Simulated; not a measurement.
# HgTe (h-MgO (five-fold) type): from bands to localised orbitals, part 2 of 4

Aim: build maximally localised Wannier functions for HgTe (h-MgO (five-fold) type) from several sets of trial orbitals, and check spreads and centres, and how well the models interpolate the bands. Plan: PBE, anion s p, 6×6×2; PBE, anion s p, 6×6×4; PBE, anion p, 6×6×2; PBE, metal d and anion p, 6×6×2; PBE, metal d, 6×6×2; r2SCAN, anion s p, 6×6×2; r2SCAN, anion p, 6×6×2; r2SCAN, metal d and anion p, 6×6×2 (level, trial orbitals, Wannier mesh).

Plane waves, PAW; no spin-orbit coupling unless a run is so named.

## (4) PBE, anion p, 6×6×2

The input, input.yaml:

```yaml
crystal:
  lattice:
    - [4.8195131645, 0.0, 0.0]
    - [-2.4097565823, 4.1738208343, 0.0]
    - [0.0, 0.0, 7.1962058636]
  atoms:
    - { symbol: Hg, position: [0.3333333333, 0.6666666667, 0.25] }
    - { symbol: Hg, position: [0.6666666667, 0.3333333333, 0.75] }
    - { symbol: Te, position: [0.6666666667, 0.3333333333, 0.25] }
    - { symbol: Te, position: [0.3333333333, 0.6666666667, 0.75] }
kpoints:
  mp_grid: { grid: [6, 6, 4] }
  band_path:
    path:
      - [[0.0, 0.0, 0.0], [0.5, -3.542717464907e-18, -7.193396768046e-19], [0.3333333333333, 0.3333333333333, -4.795597845331e-19], [0.0, 0.0, 0.0], [6.21940145168e-36, -2.013904550759e-36, 0.5], [0.5, -3.462144339865e-18, 0.5], [0.3333333333333, 0.3333333333333, 0.5], [6.21940145168e-36, -2.013904550759e-36, 0.5]]
      - [[0.5, -3.462144339865e-18, 0.5], [0.5, -3.542717464907e-18, -7.193396768046e-19]]
      - [[0.3333333333333, 0.3333333333333, 0.5], [0.3333333333333, 0.3333333333333, -4.795597845331e-19]]
    npoints: 10
hamiltonian:
  xc: pbe
scf:
  occupations: { method: fermi_dirac, width: 0.02 }
  n_extra_bands: 6
output:
  forces: false
  stress: false
  eigenvalues: true
  wannier:
    kmesh: [6, 6, 2]
    projections: [{ species: Te, l: p, shell: 5 }]
    minimise: true
    write_hr: true
    conv_tol: 1.0e-08
    max_iter: 3000
  write_density: true
  write_potential: true
  elf: true
  volumetric_format: npy
```

The run is started by

```console
$ dft run input.yaml --threads 4 --pin off --max-ram 3686MiB --backend cpu --events-out ev --progress --plain --runs-dir out
```

Output:

```text
Warning: RAYON_NUM_THREADS=4 ignored (pool sized by the plan → 4); use --threads N
scf.n_extra_bands = 6 over 36 filled bands (N_el = 72.0): the run solves 42 bands
Engine: dft, aarch64-unknown-linux-gnu
Pseudopotentials: kind: paw
Pseudopotential: Hg, paw, valence charge 20, recommended cutoff 420 eV (normal), Hg.paw
Pseudopotential: Te, paw, valence charge 16, recommended cutoff 420 eV (normal), Te.paw
Functional definition: PBE
  parameter kappa = 0.804
  parameter beta = 0.06672455060314922
  exchange = pbe_x(kappa = kappa, mu = beta*pi^2/3)
  correlation = pbe_c(beta = beta)
Crystal: 4 atoms, lattice volume = 144.757 Å³
Basis set: ecut = 420 eV, 2821 PW (Γ)
Bands: 42, of which v1, the nominal top of the filled ones, is band 36 counted from 1 (35 counted from 0)
Symmetry: 24 space group operations
Space group: P63/mmc (ITA 194), of the structure as read, at distance tolerance 5.3e-5 Å
k-points: 21 of 144
Non-local potential: Hg, projectors of the file, l = 0: 3, l = 1: 2, l = 2: 2, l = 3: 1
Non-local potential: Te, projectors of the file, l = 0: 2, l = 1: 2, l = 2: 2, l = 3: 2
PAW form: soft (Blöchl's): semilocal exchange-correlation on the pseudo side does not see the compensation charge
PAW one-centre angular grid: Hg, 590 points (default); XC on 64 Gauss nodes
PAW one-centre angular grid: Te, 590 points (default); XC on 64 Gauss nodes
Initial density: superposition of atomic densities (neutral atoms: chi_scale 0, normalization atom), corrected by the library's trained network
Initial wavefunctions: pseudopotential atomic-orbital guess
Functional: x = pbe(κ = 0.804, μ = 0.2195149727645171), c = pbe(β = 0.06672455060314922)
SCF iter   1: F=—  HF=-41586.903425 eV  |F-HF|=—  |Δ(HF+E_count)|=         —  Δρ=1.07e-3  dr2=2.37e-3  ethr=1.77e-3  ⟨swp⟩=7.8  Hψ=3637  notcnv=0
preconditioner: auto → LDOS  [insulator: Δε(μ)=0.052 eV  Ē_g=9.546 eV  σ=0.020 eV  W_gap=0.52  n_scr=34 (ndim 8)  ℏωp=18.5 eV  f_vac=0.179  D(μ)=1.73/eV (n_scr^D=2)  ε∞_Penn≈4.8  β→1.0]
SCF iter   2: F=—  HF=-41586.905402 eV  |F-HF|=—  |Δ(HF+E_count)|=   1.98e-3  Δρ=3.44e-4  dr2=1.70e-4  ethr=3.29e-6  ⟨swp⟩=3.2  Hψ=1939  notcnv=0  defer=32
SCF iter   3: F=—  HF=-41586.905409 eV  |F-HF|=—  |Δ(HF+E_count)|=   7.28e-6  Δρ=6.96e-5  dr2=6.85e-6  ethr=2.37e-7  ⟨swp⟩=2.0  Hψ=1232  notcnv=0  defer=32
SCF iter   4: F=—  HF=-41586.905414 eV  |F-HF|=—  |Δ(HF+E_count)|=   4.04e-6  Δρ=3.52e-5  dr2=1.67e-6  ethr=9.51e-9  ⟨swp⟩=2.4  Hψ=1423  notcnv=0  defer=32
SCF iter   5: F=—  HF=-41586.905413 eV  |F-HF|=—  |Δ(HF+E_count)|=   2.05e-7  Δρ=9.97e-6  dr2=1.07e-7  ethr=2.32e-9  ⟨swp⟩=2.0  Hψ=1565  notcnv=0  defer=32
SCF iter   6: F=-41586.905413 eV  HF=-41586.905413 eV  |F-HF|=3.22e-9  |Δ(HF+E_count)|=   2.06e-8  Δρ=2.21e-6  dr2=5.80e-9  ethr=1.39e-10  ⟨swp⟩=7.0  Hψ=2475  notcnv=0
SCF 1 converged in 6 iterations: F = -41586.905413 eV  dr2 = 5.80e-9
NSCF: frozen V_eff on 93 k-points
NSCF: frozen V_eff on 18 k-points
WARN: eigensolver did not converge (k=6): 1 band(s) unlocked after 20 sweeps at ethr=3.16e-12 eV (storage-precision floor; scheduled 1.00e-12 eV) (lowest unlocked band 41, counted from 0; max residual 9.13e-6 eV among the unlocked bands, 9.13e-6 eV over every band; other slots of this pass that fall short are told together in one closing line; warning suppressed until the next SCF loop or pass starts)
the Wannier pass solved 18 of the 72 points of its mesh, and has the states at the others by symmetry: states obtained by the crystal's operations at points that were solved too leave a residual of 3.63e-13 eV (read by the count's bands and the next), within 8.33e-6 eV
NSCF: frozen V_eff on 18 k-points
the Wannier pass solved 18 of the 72 points of its mesh, and has the states at the others by symmetry: states obtained by the crystal's operations at points that were solved too leave a residual of 6.18e-13 eV (read by the count's bands and the next), within 8.33e-6 eV
SCF converged after 6 iterations
Free energy (F): -41586.905413 eV
Harris-Foulkes:  -41586.905413 eV  (|F-HF|=3.22e-9)
Internal energy: -41586.902791 eV  (E = F + TS)
E sigma→0 (E₀):  -41586.904102 eV
Entropy (-TS):   -0.002622 eV (-0.656 meV/atom)
Fermi energy:    7.420731 eV
--- Per-component energies (eV) ---
  E_band       = -1603.061582
  E_kinetic    = 1567.044784
  E_local      = -9914.069936  (includes V_loc(G=0)·N_el)
  E_nonlocal   = -475.022922
  E_hartree    = 4796.571691
  E_xc         = -688.092279
  E_vxc        = -731.010920  (∫ρ·V_xc dr)
  E_paw        = -29214.009972  (= ΣΔE_a)
  E_vpaw       = -1643.154193  (= ΣTr[D̂ρ^β])
  E_aug_tail   = 0.001460  (compensation charges beyond the density's cutoff)
  E_ewald      = -7659.325618
  E_smearing   = -0.002622  (= −TS)
  E_closure    = -0.000000  (closes the sum)
  Σ components = -41586.905413   (vs F -41586.905413, Δ=0.00e0)
--- Band table (eV; the first three rows and the last of 21) ---
  k-point 0: bands = ["-107.1033", "-107.1033", "-55.5923", "-55.5923", "-55.5922", "-55.5922", "-55.4960", "-55.4959", "-28.8888", "-28.8888", "-28.8887", "-28.8887", "-28.7376", "-28.7376", "-28.7371", "-28.7371", "-28.6948", "-28.6947", "-3.8909", "-3.4423", "0.3855", "0.3855", "0.3957", "0.3957", "1.0338", "1.0338", "1.1056", "1.1264", "1.1264", "1.5766", "4.3902", "6.0605", "6.7372", "6.7656", "6.7656", "7.3973", "7.3973", "7.4823", "11.8357", "11.8357", "12.8497", "12.8497"]
  k-point 1: bands = ["-107.1033", "-107.1033", "-55.5923", "-55.5923", "-55.5922", "-55.5922", "-55.4960", "-55.4959", "-28.8887", "-28.8887", "-28.8887", "-28.8887", "-28.7376", "-28.7376", "-28.7372", "-28.7372", "-28.6947", "-28.6947", "-3.8248", "-3.5066", "0.3850", "0.3850", "0.3920", "0.3920", "1.0492", "1.0492", "1.1145", "1.1145", "1.1155", "1.4112", "4.7419", "6.0927", "6.4040", "6.8562", "6.8562", "7.3039", "7.3039", "7.9131", "11.8904", "11.8904", "12.3403", "12.5782"]
  k-point 2: bands = ["-107.1033", "-107.1033", "-55.5922", "-55.5922", "-55.5922", "-55.5922", "-55.4960", "-55.4960", "-28.8887", "-28.8887", "-28.8887", "-28.8887", "-28.7373", "-28.7373", "-28.7373", "-28.7373", "-28.6947", "-28.6947", "-3.6649", "-3.6649", "0.3864", "0.3864", "0.3864", "0.3864", "1.0835", "1.0835", "1.0835", "1.0835", "1.1963", "1.1963", "5.3684", "5.3684", "7.0784", "7.0784", "7.0784", "7.0784", "7.3649", "7.3649", "12.1394", "12.1394", "12.1394", "12.1394"]
  k-point 20: bands = ["-107.1033", "-107.1033", "-55.5923", "-55.5923", "-55.5923", "-55.5923", "-55.4960", "-55.4960", "-28.8895", "-28.8895", "-28.8893", "-28.8893", "-28.7374", "-28.7374", "-28.7374", "-28.7374", "-28.6942", "-28.6942", "-3.1816", "-3.1816", "0.7208", "0.7208", "0.7372", "0.7372", "0.9302", "0.9302", "1.0477", "1.0477", "1.3353", "1.3353", "2.5198", "2.5198", "4.7385", "4.7385", "7.3230", "7.3230", "10.6625", "10.6625", "10.9489", "10.9489", "13.5540", "13.5540"]
Wannier search: line search 1 of at most 3000: gauge-dependent spread (as the search counts it) 0.8053280 Å², largest recent change 1.0e-1 Å² and fall left 1.3e-4 Å² against conv_tol 1.0e-8 Å², 0 stops escaped
```

Run time: 12 s. Hardware: 4 threads of Arm Neoverse V1, shared host; peak memory 0.6 GiB.

The eigensolver's warning concerns residuals under 0.0001 eV, too small to move the results.

wannier.win names the bands that the functions span: combinations of 31-38 (counted from 1; 36 are filled by count, though the bands overlap). Combinations are drawn from entangled bands, so such a model needn't follow any one band.

The head of wannier.spreads.toml:

```toml
omega_i_ang2 = 23.996161118568097
omega_d_ang2 = 0.024143031886804032
omega_od_ang2 = 0.7807660602943486
omega_total_ang2 = 24.80107021074925
least_projectability = 0.6453895394013934
b_vectors_match_mmn = true
n_iter = 29
converged = true
rejected_fitted_steps = 1
```

The functions (centres in Å, on-site energies from the highest level of the last filled band):

```
n       x      y      z  spread (Å²)  on-site (eV)  nearest atoms  distance (Å)
1   2.410  1.391  1.799        3.403        -1.184            Te3          0.00
2   2.134  1.649  1.799        4.499        -2.549            Te3          0.38
3   2.674  1.134  1.799        4.499        -2.552            Te3          0.37
4   0.000  2.783  5.397        3.403        -1.184            Te4          0.00
5  -0.275  2.525  5.397        4.499        -2.549            Te4          0.38
6   0.264  3.039  5.397        4.499        -2.552            Te4          0.37
```

The largest hoppings ⟨m, 0|H|n, R⟩, one of each Hermitian pair (signs follow the phases of the functions):

```
m  n      R  distance (Å)  t (eV)
3  3  1 1 0          4.82   0.637
6  6  0 1 0          4.82   0.637
5  5  1 0 0          4.82   0.543
2  2  1 0 0          4.82   0.543
6  5  1 1 0          4.11   0.497
2  3  0 1 0          4.11  -0.497
3  2  1 0 0          4.31   0.421
6  5  1 0 0          4.31  -0.421
2  2  0 1 0          4.82   0.407
5  5  1 1 0          4.82   0.407
2  4  0 0 0          4.33  -0.358
1  5  1 0 0          4.33   0.358
6  1  0 1 0          4.40  -0.332
4  3  0 1 0          4.40  -0.332
```

Interpolated bands at the corners of the path, eV from the highest level of the last filled band:

```
point     e1     e2     e3     e4     e5     e6
    Γ  -3.08  -0.70  -0.70  -0.07  -0.07   0.02
    M  -4.60  -4.41  -2.10  -1.77  -1.34  -0.68
    K  -4.23  -4.23  -3.16  -2.25  -1.19  -1.19
    Γ  -3.08  -0.70  -0.70  -0.07  -0.07   0.02
    A  -1.98  -1.98  -0.39  -0.39  -0.39  -0.39
    L  -4.83  -4.83  -1.73  -1.73  -0.38  -0.38
    H  -4.95  -4.95  -2.73  -2.73  -0.14  -0.14
    A  -1.98  -1.98  -0.39  -0.39  -0.39  -0.39
    L  -4.83  -4.83  -1.73  -1.73  -0.38  -0.38
    M  -4.60  -4.41  -2.10  -1.77  -1.34  -0.68
    H  -4.95  -4.95  -2.73  -2.73  -0.14  -0.14
    K  -4.23  -4.23  -3.16  -2.25  -1.19  -1.19
```

Along the path each interpolated band stays within 0.46, 0.47, 0.63, 0.25, 0.12, 0.09 eV of the nearest computed level, from the lowest band up.

## (5) PBE, metal d and anion p, 6×6×2

Changes to input.yaml since step 4:

```diff
@@ -29,3 +29,3 @@
     kmesh: [6, 6, 2]
-    projections: [{ species: Te, l: p, shell: 5 }]
+    projections: [{ species: Hg, l: d, shell: 5 }, { species: Te, l: p, shell: 5 }]
     minimise: true
@@ -34,5 +34 @@
     max_iter: 3000
-  write_density: true
-  write_potential: true
-  elf: true
-  volumetric_format: npy
```

The run is started by

```console
$ dft run input.yaml --threads 4 --pin off --max-ram 3686MiB --backend cpu --events-out ev --progress --plain --runs-dir out
```

Output:

```text
Warning: RAYON_NUM_THREADS=4 ignored (pool sized by the plan → 4); use --threads N
scf.n_extra_bands = 6 over 36 filled bands (N_el = 72.0): the run solves 42 bands
[... 9 set-up lines as earlier in the session ...]
Crystal: 4 atoms, lattice volume = 144.757 Å³
Basis set: ecut = 420 eV, 2821 PW (Γ)
Bands: 42, of which v1, the nominal top of the filled ones, is band 36 counted from 1 (35 counted from 0)
[... 2 set-up lines as earlier in the session ...]
k-points: 21 of 144
[... 8 set-up lines as earlier in the session ...]
SCF iter   1: F=—  HF=-41586.903425 eV  |F-HF|=—  |Δ(HF+E_count)|=         —  Δρ=1.07e-3  dr2=2.37e-3  ethr=1.77e-3  ⟨swp⟩=7.8  Hψ=3637  notcnv=0
preconditioner: auto → LDOS  [insulator: Δε(μ)=0.052 eV  Ē_g=9.546 eV  σ=0.020 eV  W_gap=0.52  n_scr=34 (ndim 8)  ℏωp=18.5 eV  f_vac=0.179  D(μ)=1.73/eV (n_scr^D=2)  ε∞_Penn≈4.8  β→1.0]
SCF iter   2: F=—  HF=-41586.905402 eV  |F-HF|=—  |Δ(HF+E_count)|=   1.98e-3  Δρ=3.44e-4  dr2=1.70e-4  ethr=3.29e-6  ⟨swp⟩=3.2  Hψ=1939  notcnv=0  defer=32
SCF iter   3: F=—  HF=-41586.905409 eV  |F-HF|=—  |Δ(HF+E_count)|=   7.28e-6  Δρ=6.96e-5  dr2=6.85e-6  ethr=2.37e-7  ⟨swp⟩=2.0  Hψ=1232  notcnv=0  defer=32
SCF iter   4: F=—  HF=-41586.905414 eV  |F-HF|=—  |Δ(HF+E_count)|=   4.04e-6  Δρ=3.52e-5  dr2=1.67e-6  ethr=9.51e-9  ⟨swp⟩=2.4  Hψ=1423  notcnv=0  defer=32
SCF iter   5: F=—  HF=-41586.905413 eV  |F-HF|=—  |Δ(HF+E_count)|=   2.05e-7  Δρ=9.97e-6  dr2=1.07e-7  ethr=2.32e-9  ⟨swp⟩=2.0  Hψ=1565  notcnv=0  defer=32
SCF iter   6: F=-41586.905413 eV  HF=-41586.905413 eV  |F-HF|=3.22e-9  |Δ(HF+E_count)|=   2.06e-8  Δρ=2.21e-6  dr2=5.80e-9  ethr=1.39e-10  ⟨swp⟩=7.0  Hψ=2475  notcnv=0
SCF 1 converged in 6 iterations: F = -41586.905413 eV  dr2 = 5.80e-9
NSCF: frozen V_eff on 93 k-points
NSCF: frozen V_eff on 18 k-points
WARN: eigensolver did not converge (k=6): 1 band(s) unlocked after 20 sweeps at ethr=3.16e-12 eV (storage-precision floor; scheduled 1.00e-12 eV) (lowest unlocked band 41, counted from 0; max residual 9.13e-6 eV among the unlocked bands, 9.13e-6 eV over every band; other slots of this pass that fall short are told together in one closing line; warning suppressed until the next SCF loop or pass starts)
the Wannier pass solved 18 of the 72 points of its mesh, and has the states at the others by symmetry: states obtained by the crystal's operations at points that were solved too leave a residual of 3.63e-13 eV (read by the count's bands and the next), within 8.33e-6 eV
NSCF: frozen V_eff on 18 k-points
the Wannier pass solved 18 of the 72 points of its mesh, and has the states at the others by symmetry: states obtained by the crystal's operations at points that were solved too leave a residual of 6.86e-13 eV (read by the count's bands and the next), within 8.33e-6 eV
SCF converged after 6 iterations
Free energy (F): -41586.905413 eV
Harris-Foulkes:  -41586.905413 eV  (|F-HF|=3.22e-9)
Internal energy: -41586.902791 eV  (E = F + TS)
E sigma→0 (E₀):  -41586.904102 eV
Entropy (-TS):   -0.002622 eV (-0.656 meV/atom)
Fermi energy:    7.420731 eV
--- Per-component energies (eV) ---
  E_band       = -1603.061582
  E_kinetic    = 1567.044784
  E_local      = -9914.069936  (includes V_loc(G=0)·N_el)
  E_nonlocal   = -475.022922
  E_hartree    = 4796.571691
  E_xc         = -688.092279
  E_vxc        = -731.010920  (∫ρ·V_xc dr)
  E_paw        = -29214.009972  (= ΣΔE_a)
  E_vpaw       = -1643.154193  (= ΣTr[D̂ρ^β])
  E_aug_tail   = 0.001460  (compensation charges beyond the density's cutoff)
  E_ewald      = -7659.325618
  E_smearing   = -0.002622  (= −TS)
  E_closure    = -0.000000  (closes the sum)
  Σ components = -41586.905413   (vs F -41586.905413, Δ=0.00e0)
--- Band table (eV; the first three rows and the last of 21) ---
  k-point 0: bands = ["-107.1033", "-107.1033", "-55.5923", "-55.5923", "-55.5922", "-55.5922", "-55.4960", "-55.4959", "-28.8888", "-28.8888", "-28.8887", "-28.8887", "-28.7376", "-28.7376", "-28.7371", "-28.7371", "-28.6948", "-28.6947", "-3.8909", "-3.4423", "0.3855", "0.3855", "0.3957", "0.3957", "1.0338", "1.0338", "1.1056", "1.1264", "1.1264", "1.5766", "4.3902", "6.0605", "6.7372", "6.7656", "6.7656", "7.3973", "7.3973", "7.4823", "11.8357", "11.8357", "12.8497", "12.8497"]
  k-point 1: bands = ["-107.1033", "-107.1033", "-55.5923", "-55.5923", "-55.5922", "-55.5922", "-55.4960", "-55.4959", "-28.8887", "-28.8887", "-28.8887", "-28.8887", "-28.7376", "-28.7376", "-28.7372", "-28.7372", "-28.6947", "-28.6947", "-3.8248", "-3.5066", "0.3850", "0.3850", "0.3920", "0.3920", "1.0492", "1.0492", "1.1145", "1.1145", "1.1155", "1.4112", "4.7419", "6.0927", "6.4040", "6.8562", "6.8562", "7.3039", "7.3039", "7.9131", "11.8904", "11.8904", "12.3403", "12.5782"]
  k-point 2: bands = ["-107.1033", "-107.1033", "-55.5922", "-55.5922", "-55.5922", "-55.5922", "-55.4960", "-55.4960", "-28.8887", "-28.8887", "-28.8887", "-28.8887", "-28.7373", "-28.7373", "-28.7373", "-28.7373", "-28.6947", "-28.6947", "-3.6649", "-3.6649", "0.3864", "0.3864", "0.3864", "0.3864", "1.0835", "1.0835", "1.0835", "1.0835", "1.1963", "1.1963", "5.3684", "5.3684", "7.0784", "7.0784", "7.0784", "7.0784", "7.3649", "7.3649", "12.1394", "12.1394", "12.1394", "12.1394"]
  k-point 20: bands = ["-107.1033", "-107.1033", "-55.5923", "-55.5923", "-55.5923", "-55.5923", "-55.4960", "-55.4960", "-28.8895", "-28.8895", "-28.8893", "-28.8893", "-28.7374", "-28.7374", "-28.7374", "-28.7374", "-28.6942", "-28.6942", "-3.1816", "-3.1816", "0.7208", "0.7208", "0.7372", "0.7372", "0.9302", "0.9302", "1.0477", "1.0477", "1.3353", "1.3353", "2.5198", "2.5198", "4.7385", "4.7385", "7.3230", "7.3230", "10.6625", "10.6625", "10.9489", "10.9489", "13.5540", "13.5540"]
Wannier search: line search 1 of at most 3000: gauge-dependent spread (as the search counts it) 1.3722950 Å², largest recent change 5.7e-1 Å² and fall left 7.0e-4 Å² against conv_tol 1.0e-8 Å², 0 stops escaped
```

Run time: 14 s. Hardware: 4 threads of Arm Neoverse V1, shared host; peak memory 0.56 GiB.

The eigensolver's warning concerns residuals under 0.0001 eV, too small to move the results.

wannier.win names the bands that the functions span: 21-30, combinations of 31-38 (counted from 1; 36 are filled by count, though the bands overlap). Combinations are drawn from entangled bands, so such a model needn't follow any one band.

The head of wannier.spreads.toml:

```toml
omega_i_ang2 = 26.487196134302962
omega_d_ang2 = 0.038441070115907756
omega_od_ang2 = 1.3304641112373012
omega_total_ang2 = 27.856101315656172
least_projectability = 0.7631829967126765
b_vectors_match_mmn = true
n_iter = 45
converged = true
rejected_fitted_steps = 0
```

The functions (centres in Å, on-site energies from the highest level of the last filled band):

```
 n       x      y      z  spread (Å²)  on-site (eV)  nearest atoms  distance (Å)
 1   0.011  2.789  1.799        0.893        -6.128            Hg1          0.01
 2   0.000  2.779  1.799        0.756        -6.368            Hg1          0.00
 3   0.000  2.787  1.799        0.756        -6.368            Hg1          0.00
 4   0.013  2.747  1.799        1.012        -6.230            Hg1          0.04
 5  -0.024  2.811  1.799        1.012        -6.230            Hg1          0.04
 6   2.421  1.385  5.397        0.893        -6.128            Hg2          0.01
 7   2.410  1.395  5.397        0.756        -6.368            Hg2          0.00
 8   2.410  1.387  5.397        0.756        -6.368            Hg2          0.00
 9   2.423  1.426  5.397        1.012        -6.230            Hg2          0.04
10   2.385  1.363  5.397        1.012        -6.230            Hg2          0.04
11   2.410  1.391  1.799        2.959        -1.388            Te3          0.00
12   2.259  1.638  1.799        3.270        -3.239            Te3          0.29
13   2.555  1.142  1.799        3.270        -3.239            Te3          0.29
14   0.000  2.783  5.397        2.959        -1.388            Te4          0.00
15  -0.151  2.536  5.397        3.270        -3.239            Te4          0.29
16   0.145  3.032  5.397        3.270        -3.239            Te4          0.29
```

The largest hoppings ⟨m, 0|H|n, R⟩, one of each Hermitian pair (signs follow the phases of the functions):

```
 m   n      R  distance (Å)  t (eV)
 5  12  0 0 0          2.57  -0.990
10  15  1 0 0          2.57   0.990
16   9  0 1 0          2.57   0.988
 4  13  0 1 0          2.57  -0.988
13   4  1 0 0          2.79  -0.766
 9  16  0 0 0          2.79   0.766
10  15  0 0 0          2.79   0.759
12   5  1 0 0          2.79  -0.758
```

Interpolated bands at the corners of the path, eV from the highest level of the last filled band (the lowest 8 left out):

```
point     e9    e10    e11    e12    e13    e14    e15    e16
    Γ  -6.34  -5.89  -3.08  -0.70  -0.70  -0.07  -0.07   0.02
    M  -6.29  -6.24  -4.73  -4.48  -2.10  -1.77  -1.34  -0.68
    K  -6.15  -6.15  -4.50  -4.50  -3.16  -2.25  -1.19  -1.19
    Γ  -6.34  -5.89  -3.08  -0.70  -0.70  -0.07  -0.07   0.02
    A  -6.27  -6.27  -2.00  -2.00  -0.39  -0.39  -0.39  -0.39
    L  -6.25  -6.25  -4.88  -4.88  -1.73  -1.73  -0.38  -0.38
    H  -6.13  -6.13  -4.95  -4.95  -2.73  -2.73  -0.14  -0.14
    A  -6.27  -6.27  -2.00  -2.00  -0.39  -0.39  -0.39  -0.39
    L  -6.25  -6.25  -4.88  -4.88  -1.73  -1.73  -0.38  -0.38
    M  -6.29  -6.24  -4.73  -4.48  -2.10  -1.77  -1.34  -0.68
    H  -6.13  -6.13  -4.95  -4.95  -2.73  -2.73  -0.14  -0.14
    K  -6.15  -6.15  -4.50  -4.50  -3.16  -2.25  -1.19  -1.19
```

Along the path each interpolated band stays within 0.01, 0.01, 0.01, 0.01, 0.00, 0.00, 0.01, 0.00, 0.02, 0.01, 0.37, 0.45 and so on, 0.55 at most for the rest, eV of the nearest computed level, from the lowest band up.

(Part 2 of 4 ends here.)
